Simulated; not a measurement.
Run this with the DFT code, driven from Python and show what comes out.

`run_field.py`:
```python
"""Response of FGaH2 to a pair of distant point charges."""

import dft as az
import numpy as np

BASIS_SET = "def2-SVP"
FUNCTIONAL = "hf"

GEOMETRY = """
F    -0.48410   -0.55700    1.32410
Ga   -0.07590    0.41170   -0.20220
H    -0.93250   -0.53310   -1.22920
H     1.54800    0.61800    0.08710
"""


def main() -> None:
    molecule = az.Crystal.molecule()
    for line in GEOMETRY.strip().splitlines():
        symbol, *xyz = line.split()
        molecule = molecule.atom(symbol, [float(v) for v in xyz])

    calculation = (
        molecule.calculation()
        .basis(gaussian=BASIS_SET)
        .functional(FUNCTIONAL)
        .forces()
    )
    # charges +q and -q at -R and +R make a nearly even field 2 k q / R^2 at the centre
    centre = np.mean([site.position_ang for site in molecule.cartesian_sites], axis=0)
    field = 2 * 14.399645 * 3.0 / 25.0 ** 2


    def dipole(axis, sign):
        arm = 25.0 * np.eye(3)[axis]
        pair = [{"charge": sign * 3.0, "position_ang": (centre - arm).tolist()}, {"charge": -sign * 3.0, "position_ang": (centre + arm).tolist()}]
        deck = calculation.input().set(az.key.basis.gaussian.point_charges, pair)
        return np.array(az.Session.from_dict(deck).plan().execute().report["charge_distribution"]["dipole_moment_e_ang"])


    print(f"field {field:.4f} V/A")
    alpha = np.array([(dipole(axis, 1) - dipole(axis, -1)) / (2 * field) * 14.399645 for axis in range(3)])
    print("polarisability tensor (A^3)")
    print(np.array2string(alpha, precision=3, suppress_small=True))
    print(f"mean {np.trace(alpha) / 3:.3f} A^3 = {np.trace(alpha) / 3 / 0.14818471:.2f} bohr^3")


if __name__ == "__main__":
    main()
```

```console
$ python run_field.py
field 0.1382 V/A
polarisability tensor (A^3)
[[4.153 0.394 0.511]
 [0.386 3.463 0.21 ]
 [0.506 0.211 3.364]]
mean 3.660 A^3 = 24.70 bohr^3
```

Caveats:
- The geometry is a force-field or estimated start, not a minimum of this method, and the basis set is short of its limit. The field of two point charges is only nearly even.
- Without diffuse functions polarisabilities are unreliable, as a rule too low, and they change with the bond lengths of this unrelaxed start.
- Run time: 3.5 s on 1 thread of Arm Neoverse V1, on a shared host, peak memory 0.16 GiB.
